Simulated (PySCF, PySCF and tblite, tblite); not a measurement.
# C6H10O2: conformers and averaged spectra, part 3 of 4

PySCF and tblite. Atoms count from 0.

### 16 Shieldings, conformer 4: PBE0/pcSseg-1

What the job is given:

```
{"job": {"xc": "PBE0", "basis": "pcSseg-1", "kind": "nmr", "pop": false}, "charge": 0, "multiplicity": 1}
O      3.289120    -0.745517    -0.390235
C      2.285079    -0.536473     0.234460
C      0.955890    -0.162155    -0.361569
C     -0.145805    -1.118583     0.108948
C     -1.512958    -0.620510    -0.343159
C     -1.704653     0.830845     0.063414
O     -0.674758     1.644710    -0.436255
C      0.587719     1.275438     0.033182
H      2.284234    -0.607410     1.357619
H      1.061387    -0.210394    -1.457294
H      0.047918    -2.137173    -0.262785
H     -0.124199    -1.175570     1.213625
H     -2.316073    -1.241461     0.084867
H     -1.592301    -0.694998    -1.440591
H     -2.646626     1.237304    -0.332727
H     -1.745678     0.907999     1.171295
H      0.633408     1.373647     1.140320
H      1.309534     1.986616    -0.394771
```

Output:

```text
coarse grid: 14888 points
cycle   1  E = -384.3750001889  dE =  1.188e+00  |g| = 8.928e-01  |ddm| = 3.706e+00
cycle   2  E = -383.9477430795  dE =  4.273e-01  |g| = 1.743e+00  |ddm| = 2.366e+00
cycle   3  E = -384.5237745733  dE = -5.760e-01  |g| = 1.879e-01  |ddm| = 1.774e+00
cycle   4  E = -384.5298781867  dE = -6.104e-03  |g| = 9.475e-02  |ddm| = 2.199e-01
cycle   5  E = -384.5314850967  dE = -1.607e-03  |g| = 1.933e-02  |ddm| = 8.240e-02
cycle   6  E = -384.5315534009  dE = -6.830e-05  |g| = 7.036e-03  |ddm| = 2.075e-02
cycle   7  E = -384.5315628564  dE = -9.456e-06  |g| = 1.554e-03  |ddm| = 6.198e-03
final grid: 143384 points
cycle   8  E = -384.6013881375  dE = -1.518e-05  |g| = 1.669e-02  |ddm| = 2.999e-02
cycle   9  E = -384.6012672072  dE =  1.209e-04  |g| = 3.037e-02  |ddm| = 3.287e-02
cycle  10  E = -384.6014398768  dE = -1.727e-04  |g| = 3.325e-03  |ddm| = 2.277e-02
cycle  11  E = -384.6014420147  dE = -2.138e-06  |g| = 3.489e-04  |ddm| = 2.314e-03
cycle  12  E = -384.6014420340  dE = -1.929e-08  |g| = 1.618e-04  |ddm| = 4.892e-04
cycle  13  E = -384.6014420391  dE = -5.106e-09  |g| = 3.933e-05  |ddm| = 1.809e-04
cycle  14  E = -384.6014420394  dE = -3.123e-10  |g| = 8.684e-06  |ddm| = 4.577e-05
converged SCF energy = -384.6014420394

GIAO shielding tensors (ppm)
atom      isotropic    diamagn.    paramagn.     s11        s22        s33       span
  0 O     -387.285     395.012    -782.296  -1034.297   -465.277    337.720   1372.017
  1 C      -21.295     248.704    -270.000   -118.793    -27.678     82.584    201.377
  2 C      132.386     251.097    -118.711    108.061    119.026    170.072     62.011
  3 C      159.887     247.895     -88.008    153.637    158.731    167.291     13.654
  4 C      158.914     247.564     -88.650    148.743    160.613    167.386     18.643
  5 C      116.070     244.359    -128.289     91.743    103.389    153.076     61.333
  6 O      300.968     394.753     -93.785    250.793    301.802    350.308     99.516
  7 C      118.139     244.087    -125.949     93.287    105.437    155.693     62.406
  8 H       21.889      27.811      -5.922     19.311     20.577     25.778      6.467
  9 H       29.154      32.534      -3.380     26.753     27.375     33.334      6.582
 10 H       29.663      30.513      -0.849     25.226     27.359     36.405     11.178
 11 H       29.799      31.315      -1.516     26.977     27.389     35.031      8.053
 12 H       29.985      29.260       0.725     25.938     27.384     36.633     10.695
 13 H       29.673      30.046      -0.372     25.931     27.453     35.636      9.705
 14 H       27.415      27.907      -0.492     23.117     26.298     32.831      9.714
 15 H       28.112      29.298      -1.186     23.522     27.510     33.303      9.781
 16 H       27.981      29.983      -2.001     23.615     27.280     33.049      9.434
 17 H       27.517      29.006      -1.489     23.249     26.870     32.432      9.183
```

Run time: 39 s. Hardware: 1 thread of Arm Neoverse N1, shared host; peak memory 0.99 GiB.

Key values: HOMO -7.26 eV, LUMO -0.86 eV; dipole 3.11 D.

### 17 Single-point energy, conformer 4: PBE0/def2-TZVP

Changed since step 16:

```diff
@@ -1,2 +1,2 @@
-{"job": {"xc": "PBE0", "basis": "pcSseg-1", "kind": "nmr", "pop": false}, "charge": 0, "multiplicity": 1}
+{"job": {"xc": "PBE0", "basis": "def2-TZVP", "kind": "sp"}, "charge": 0, "multiplicity": 1}
 O      3.289120    -0.745517    -0.390235
```

Output:

```text
coarse grid: 14888 points
cycle   1  E = -384.6394722108  dE =  1.177e+00  |g| = 9.142e-01  |ddm| = 3.132e+00
cycle   2  E = -384.1703310708  dE =  4.691e-01  |g| = 1.819e+00  |ddm| = 3.812e+00
cycle   3  E = -384.7936631529  dE = -6.233e-01  |g| = 1.949e-01  |ddm| = 3.064e+00
cycle   4  E = -384.7999417209  dE = -6.279e-03  |g| = 1.050e-01  |ddm| = 2.360e-01
cycle   5  E = -384.8019319755  dE = -1.990e-03  |g| = 2.242e-02  |ddm| = 1.013e-01
cycle   6  E = -384.8020243969  dE = -9.242e-05  |g| = 7.594e-03  |ddm| = 2.647e-02
cycle   7  E = -384.8020352932  dE = -1.090e-05  |g| = 1.731e-03  |ddm| = 9.465e-03
cycle   8  E = -384.8020359012  dE = -6.080e-07  |g| = 5.660e-04  |ddm| = 2.956e-03
final grid: 143384 points
cycle   9  E = -384.7894108335  dE = -7.452e-05  |g| = 1.418e-02  |ddm| = 9.211e-02
cycle  10  E = -384.7893290381  dE =  8.180e-05  |g| = 2.528e-02  |ddm| = 2.466e-02
cycle  11  E = -384.7894468839  dE = -1.178e-04  |g| = 3.049e-03  |ddm| = 1.880e-02
cycle  12  E = -384.7894486095  dE = -1.726e-06  |g| = 5.562e-04  |ddm| = 3.207e-03
cycle  13  E = -384.7894486587  dE = -4.917e-08  |g| = 1.980e-04  |ddm| = 6.349e-04
cycle  14  E = -384.7894486662  dE = -7.547e-09  |g| = 5.806e-05  |ddm| = 2.566e-04
cycle  15  E = -384.7894486669  dE = -6.914e-10  |g| = 1.255e-05  |ddm| = 7.043e-05
converged SCF energy = -384.7894486669
```

It took 44 s on 1 thread of Arm Neoverse N1, shared host; peak memory 1.1 GiB.

In short: HOMO -7.26 eV, LUMO -0.87 eV; dipole 3.12 D.

### 18 Couplings, conformer 1: B3LYP/pcSseg-1+pcJ-1

What the job is given:

```
{"job": {"xc": "B3LYP", "basis": {"default": "pcSseg-1", "H": "pcJ-1"}, "nuclei": ["H", "F", "P", "Si", "B"], "kind": "j"}, "charge": 0, "multiplicity": 1}
O     -2.780119     1.286469    -0.725910
C     -2.325013     0.220754    -0.405697
C     -0.983399     0.021784     0.240821
C     -0.131312    -0.979138    -0.550000
C      1.251532    -1.092306     0.080831
C      1.855879     0.290480     0.275434
O      1.019297     1.118538     1.038393
C     -0.227493     1.330476     0.433614
H     -2.900400    -0.726777    -0.587161
H     -1.180380    -0.421099     1.237618
H     -0.628697    -1.961581    -0.600643
H     -0.032108    -0.618953    -1.590277
H      1.917041    -1.710674    -0.542651
H      1.172207    -1.585563     1.064349
H      2.816526     0.232927     0.808136
H      2.050320     0.754159    -0.715599
H     -0.109445     1.828956    -0.550514
H     -0.793195     2.017861     1.077605
```

Output:

```text
coarse grid: 14888 points
cycle   1  E = -384.7959485428  dE =  1.125e+00  |g| = 9.792e-01  |ddm| = 3.368e+00
cycle   2  E = -384.1968083861  dE =  5.991e-01  |g| = 2.002e+00  |ddm| = 3.147e+00
cycle   3  E = -384.9682572839  dE = -7.714e-01  |g| = 2.429e-01  |ddm| = 2.487e+00
cycle   4  E = -384.9784098206  dE = -1.015e-02  |g| = 1.222e-01  |ddm| = 2.968e-01
cycle   5  E = -384.9810793224  dE = -2.670e-03  |g| = 2.642e-02  |ddm| = 1.140e-01
cycle   6  E = -384.9812025386  dE = -1.232e-04  |g| = 9.724e-03  |ddm| = 2.923e-02
cycle   7  E = -384.9812210403  dE = -1.850e-05  |g| = 1.996e-03  |ddm| = 8.664e-03
cycle   8  E = -384.9812218204  dE = -7.801e-07  |g| = 6.526e-04  |ddm| = 2.647e-03
final grid: 143384 points
cycle   9  E = -385.0668688875  dE = -4.762e-05  |g| = 7.763e-03  |ddm| = 2.628e-02
cycle  10  E = -385.0668433315  dE =  2.556e-05  |g| = 1.383e-02  |ddm| = 1.574e-02
cycle  11  E = -385.0668807775  dE = -3.745e-05  |g| = 2.154e-03  |ddm| = 1.147e-02
cycle  12  E = -385.0668816669  dE = -8.895e-07  |g| = 3.190e-04  |ddm| = 1.872e-03
cycle  13  E = -385.0668816814  dE = -1.443e-08  |g| = 1.693e-04  |ddm| = 3.896e-04
cycle  14  E = -385.0668816866  dE = -5.261e-09  |g| = 3.927e-05  |ddm| = 1.722e-04
cycle  15  E = -385.0668816869  dE = -2.800e-10  |g| = 1.069e-05  |ddm| = 4.593e-05
converged SCF energy = -385.0668816869

Indirect spin-spin couplings (Hz)
  i      j    bonds     total        FC       PSO       DSO        SD
  8 H    9 H    3      0.238     0.229     0.115    -0.106         -
  8 H   14 H    6     -0.229    -0.059     0.997    -1.166         -
  8 H   16 H    4     -0.755    -0.510     1.186    -1.431         -
  8 H   17 H    4     -0.833    -0.579     1.232    -1.486         -
  9 H   10 H    3      4.316     4.264    -0.141     0.193         -
  9 H   11 H    3     14.527    14.853     2.131    -2.457         -
  9 H   12 H    4     -0.477    -0.276     1.227    -1.428         -
  9 H   15 H    5     -0.332    -0.065     1.288    -1.554         -
  9 H   16 H    3     11.134    11.494     2.106    -2.466         -
  9 H   17 H    3      4.642     4.593    -0.157     0.207         -
 10 H   11 H    2    -14.227   -14.254     1.698    -1.670         -
 10 H   12 H    3      3.089     3.194     0.313    -0.417         -
 10 H   13 H    3      4.521     4.545     0.002    -0.026         -
 10 H   14 H    4      1.535     1.758     1.473    -1.696         -
 10 H   15 H    4     -0.710    -0.498     1.256    -1.469         -
 10 H   16 H    4     -0.674    -0.467     1.262    -1.469         -
 10 H   17 H    4      2.023     2.257     1.513    -1.747         -
 11 H   12 H    3      4.578     4.593    -0.032     0.017         -
 11 H   13 H    3     14.059    14.425     2.173    -2.539         -
 11 H   14 H    4     -0.559    -0.311     1.248    -1.497         -
 11 H   17 H    4     -0.597    -0.350     1.268    -1.515         -
 12 H   13 H    2    -14.620   -14.616     1.914    -1.919         -
 12 H   14 H    3      1.764     1.842     0.302    -0.381         -
 12 H   15 H    3      2.453     2.455     0.040    -0.042         -
 12 H   16 H    5     -0.226    -0.040     0.844    -1.030         -
 12 H   17 H    5      0.452     0.745     1.530    -1.824         -
 13 H   14 H    3      5.100     5.129     0.022    -0.051         -
 13 H   15 H    3     13.062    13.473     2.202    -2.614         -
 13 H   16 H    5     -0.318    -0.043     1.314    -1.589         -
 14 H   15 H    2    -13.123   -13.018     1.685    -1.790         -
 14 H   16 H    4     -0.721    -0.427     1.381    -1.674         -
 14 H   17 H    4      0.151     0.436     1.688    -1.972         -
 15 H   16 H    4      0.278    -0.000    -1.642     1.920         -
 15 H   17 H    4     -0.731    -0.441     1.381    -1.671         -
 16 H   17 H    2    -14.354   -14.346     1.390    -1.398         -
```

Wall time 71 s (1 thread of Arm Neoverse N1, shared host); peak memory 0.97 GiB.

Key values: HOMO -7.00 eV, LUMO -1.02 eV; dipole 3.13 D.

### 19 Couplings, conformer 2: B3LYP/pcSseg-1+pcJ-1

What the job is given:

```
{"job": {"xc": "B3LYP", "basis": {"default": "pcSseg-1", "H": "pcJ-1"}, "nuclei": ["H", "F", "P", "Si", "B"], "kind": "j"}, "charge": 0, "multiplicity": 1}
O      2.674512    -0.159275    -1.385875
C      2.361072    -0.187052    -0.225886
C      0.969301     0.043617     0.294488
C     -0.048658     0.336027    -0.798789
C     -1.442434     0.462709    -0.194103
C     -1.749301    -0.733297     0.693166
O     -0.768808    -0.908834     1.687245
C      0.500015    -1.139941     1.151437
H      3.127447    -0.398840     0.567484
H      1.041625     0.908048     0.984655
H      0.235668     1.241058    -1.356712
H     -0.023933    -0.490885    -1.529805
H     -2.207184     0.547583    -0.982759
H     -1.504143     1.380112     0.415883
H     -2.707483    -0.608848     1.218432
H     -1.824011    -1.651448     0.072367
H      0.497316    -2.059979     0.527737
H      1.182505    -1.312642     1.997984
```

Output:

```text
coarse grid: 14888 points
cycle   1  E = -384.7925764302  dE =  1.128e+00  |g| = 9.826e-01  |ddm| = 3.368e+00
cycle   2  E = -384.1889653486  dE =  6.036e-01  |g| = 2.010e+00  |ddm| = 3.162e+00
cycle   3  E = -384.9664973709  dE = -7.775e-01  |g| = 2.435e-01  |ddm| = 2.501e+00
cycle   4  E = -384.9766258635  dE = -1.013e-02  |g| = 1.235e-01  |ddm| = 3.041e-01
cycle   5  E = -384.9793161939  dE = -2.690e-03  |g| = 2.673e-02  |ddm| = 1.164e-01
cycle   6  E = -384.9794426081  dE = -1.264e-04  |g| = 9.845e-03  |ddm| = 2.926e-02
cycle   7  E = -384.9794619692  dE = -1.936e-05  |g| = 1.942e-03  |ddm| = 9.077e-03
cycle   8  E = -384.9794626975  dE = -7.283e-07  |g| = 6.435e-04  |ddm| = 2.615e-03
final grid: 143384 points
cycle   9  E = -385.0666029921  dE = -5.813e-05  |g| = 7.917e-03  |ddm| = 3.334e-02
cycle  10  E = -385.0665772664  dE =  2.573e-05  |g| = 1.396e-02  |ddm| = 1.626e-02
cycle  11  E = -385.0666155136  dE = -3.825e-05  |g| = 2.290e-03  |ddm| = 1.181e-02
cycle  12  E = -385.0666165037  dE = -9.901e-07  |g| = 4.290e-04  |ddm| = 2.052e-03
cycle  13  E = -385.0666165350  dE = -3.126e-08  |g| = 1.594e-04  |ddm| = 4.586e-04
cycle  14  E = -385.0666165393  dE = -4.305e-09  |g| = 5.395e-05  |ddm| = 1.717e-04
cycle  15  E = -385.0666165398  dE = -5.369e-10  |g| = 1.099e-05  |ddm| = 5.852e-05
converged SCF energy = -385.0666165398

Indirect spin-spin couplings (Hz)
  i      j    bonds     total        FC       PSO       DSO        SD
  8 H    9 H    3      0.409     0.384     0.004     0.021         -
  8 H   10 H    4     -0.744    -0.480     1.209    -1.474         -
  8 H   11 H    4     -0.771    -0.504     1.211    -1.478         -
  8 H   12 H    5      0.968     1.149     1.116    -1.296         -
  8 H   14 H    6     -0.231    -0.061     0.976    -1.147         -
  9 H   10 H    3      3.736     3.718    -0.083     0.100         -
  9 H   11 H    3     12.539    12.870     2.132    -2.463         -
  9 H   12 H    4     -0.629    -0.424     1.239    -1.444         -
  9 H   15 H    5     -0.307    -0.040     1.290    -1.557         -
  9 H   16 H    3     11.725    12.087     2.102    -2.465         -
  9 H   17 H    3      4.886     4.816    -0.187     0.258         -
 10 H   11 H    2    -16.054   -16.127     1.536    -1.463         -
 10 H   12 H    3      3.014     3.112     0.301    -0.398         -
 10 H   13 H    3      4.601     4.621    -0.018    -0.002         -
 10 H   14 H    4      1.619     1.837     1.461    -1.679         -
 10 H   15 H    4     -0.731    -0.525     1.247    -1.453         -
 10 H   16 H    4     -0.669    -0.460     1.265    -1.474         -
 10 H   17 H    4      2.113     2.349     1.519    -1.754         -
 11 H   12 H    3      4.860     4.869    -0.045     0.036         -
 11 H   13 H    3     14.767    15.121     2.149    -2.503         -
 11 H   14 H    4     -0.614    -0.368     1.246    -1.492         -
 11 H   17 H    4     -0.504    -0.263     1.249    -1.490         -
 12 H   13 H    2    -14.945   -14.947     1.892    -1.889         -
 12 H   14 H    3      1.656     1.738     0.320    -0.402         -
 12 H   15 H    3      2.591     2.589     0.023    -0.021         -
 12 H   16 H    5     -0.230    -0.044     0.835    -1.021         -
 12 H   17 H    5      0.438     0.733     1.541    -1.836         -
 13 H   14 H    3      5.321     5.347    -0.003    -0.023         -
 13 H   15 H    3     13.343    13.754     2.198    -2.609         -
 13 H   16 H    5     -0.319    -0.041     1.327    -1.605         -
 13 H   17 H    5     -0.151     0.072     0.966    -1.189         -
 14 H   15 H    2    -13.069   -12.961     1.695    -1.802         -
 14 H   16 H    4     -0.693    -0.392     1.400    -1.700         -
 15 H   16 H    4      0.257    -0.021    -1.653     1.931         -
 15 H   17 H    4     -0.733    -0.437     1.392    -1.689         -
 16 H   17 H    2    -12.539   -12.480     1.521    -1.579         -
```

Wall time 68 s (1 thread of Arm Neoverse N1, shared host); peak memory 0.97 GiB.

This run: HOMO -7.10 eV, LUMO -1.07 eV; dipole 1.54 D.

### 20 Couplings, conformer 3: B3LYP/pcSseg-1+pcJ-1

What the job is given:

```
{"job": {"xc": "B3LYP", "basis": {"default": "pcSseg-1", "H": "pcJ-1"}, "nuclei": ["H", "F", "P", "Si", "B"], "kind": "j"}, "charge": 0, "multiplicity": 1}
O      1.593931    -1.394197     1.547619
C      1.796248    -0.485418     0.789416
C      1.032871    -0.238980    -0.492056
C     -0.202992    -1.125893    -0.616320
C     -1.305791    -0.627898     0.314680
C     -1.519922     0.867035     0.145301
O     -0.324220     1.588607     0.324254
C      0.654076     1.236985    -0.610367
H      2.618361     0.254149     0.987672
H      1.759000    -0.462459    -1.299013
H     -0.554743    -1.100810    -1.662317
H      0.059463    -2.168346    -0.382028
H     -1.023369    -0.835438     1.359196
H     -2.249871    -1.163388     0.122781
H     -1.936072     1.079875    -0.863203
H     -2.234450     1.255577     0.885940
H      1.525748     1.885398    -0.423432
H      0.302974     1.441519    -1.643426
```

Output:

```text
coarse grid: 14888 points
cycle   1  E = -384.7939495379  dE =  1.128e+00  |g| = 9.838e-01  |ddm| = 3.355e+00
cycle   2  E = -384.1769828253  dE =  6.170e-01  |g| = 2.021e+00  |ddm| = 3.173e+00
cycle   3  E = -384.9685802776  dE = -7.916e-01  |g| = 2.449e-01  |ddm| = 2.532e+00
cycle   4  E = -384.9785646170  dE = -9.984e-03  |g| = 1.281e-01  |ddm| = 3.064e-01
cycle   5  E = -384.9814801857  dE = -2.916e-03  |g| = 2.551e-02  |ddm| = 1.183e-01
cycle   6  E = -384.9815879227  dE = -1.077e-04  |g| = 1.072e-02  |ddm| = 2.788e-02
cycle   7  E = -384.9816112236  dE = -2.330e-05  |g| = 1.699e-03  |ddm| = 9.418e-03
cycle   8  E = -384.9816117661  dE = -5.425e-07  |g| = 4.754e-04  |ddm| = 2.201e-03
final grid: 143384 points
cycle   9  E = -385.0672457415  dE = -5.032e-05  |g| = 7.714e-03  |ddm| = 3.004e-02
cycle  10  E = -385.0672205212  dE =  2.522e-05  |g| = 1.382e-02  |ddm| = 1.552e-02
cycle  11  E = -385.0672572208  dE = -3.670e-05  |g| = 2.041e-03  |ddm| = 1.113e-02
cycle  12  E = -385.0672580137  dE = -7.929e-07  |g| = 3.301e-04  |ddm| = 1.751e-03
cycle  13  E = -385.0672580281  dE = -1.438e-08  |g| = 1.753e-04  |ddm| = 3.846e-04
cycle  14  E = -385.0672580339  dE = -5.783e-09  |g| = 3.684e-05  |ddm| = 1.887e-04
cycle  15  E = -385.0672580341  dE = -2.512e-10  |g| = 7.500e-06  |ddm| = 4.235e-05
converged SCF energy = -385.0672580341

Indirect spin-spin couplings (Hz)
  i      j    bonds     total        FC       PSO       DSO        SD
  8 H    9 H    3     -0.136    -0.133     0.248    -0.252         -
  8 H   10 H    4      1.802     2.023     1.468    -1.689         -
  8 H   11 H    4     -0.521    -0.213     1.303    -1.611         -
  8 H   17 H    4     -0.457    -0.287     1.062    -1.231         -
  9 H   10 H    3      5.576     5.523    -0.294     0.348         -
  9 H   11 H    3      2.278     2.328     0.237    -0.287         -
  9 H   12 H    4     -0.932    -0.684     1.379    -1.627         -
  9 H   13 H    4      0.906     1.117     1.431    -1.643         -
  9 H   14 H    5     -0.218    -0.049     0.769    -0.938         -
  9 H   15 H    5      0.475     0.772     1.543    -1.839         -
  9 H   16 H    3      1.681     1.661     0.126    -0.105         -
  9 H   17 H    3      4.175     4.095    -0.279     0.359         -
 10 H   11 H    2    -14.379   -14.397     1.753    -1.735         -
 10 H   12 H    3     14.303    14.655     2.123    -2.474         -
 10 H   13 H    3      5.268     5.281    -0.055     0.042         -
 10 H   15 H    4     -0.694    -0.439     1.274    -1.529         -
 10 H   16 H    4     -0.411    -0.174     1.255    -1.492         -
 11 H   12 H    3      5.132     5.112    -0.293     0.313         -
 11 H   13 H    3      2.674     2.760     0.285    -0.371         -
 11 H   14 H    4     -0.718    -0.511     1.262    -1.469         -
 11 H   15 H    4      1.570     1.788     1.449    -1.666         -
 11 H   16 H    4      2.207     2.449     1.523    -1.765         -
 11 H   17 H    4     -0.521    -0.317     1.265    -1.469         -
 12 H   13 H    2    -15.480   -15.512     1.768    -1.737         -
 12 H   14 H    3     13.973    14.364     2.133    -2.524         -
 12 H   15 H    3      5.574     5.576    -0.094     0.091         -
 12 H   16 H    5     -0.153     0.088     0.995    -1.235         -
 12 H   17 H    5     -0.323    -0.040     1.316    -1.600         -
 13 H   14 H    3      2.733     2.728     0.006    -0.000         -
 13 H   15 H    3      1.617     1.694     0.293    -0.371         -
 13 H   16 H    5      0.578     0.876     1.548    -1.846         -
 13 H   17 H    5     -0.239    -0.049     0.838    -1.028         -
 14 H   15 H    2    -13.001   -12.899     1.665    -1.767         -
 14 H   16 H    4     -0.737    -0.445     1.384    -1.676         -
 14 H   17 H    4      0.448     0.182    -1.617     1.883         -
 15 H   16 H    4      0.157     0.445     1.695    -1.983         -
 15 H   17 H    4     -0.702    -0.400     1.412    -1.714         -
 16 H   17 H    2    -13.459   -13.391     1.561    -1.629         -
```

It took 68 s on 1 thread of Arm Neoverse N1, shared host; peak memory 0.97 GiB.

In short: HOMO -7.11 eV, LUMO -0.95 eV; dipole 2.73 D.

[end of part 3 of 4]
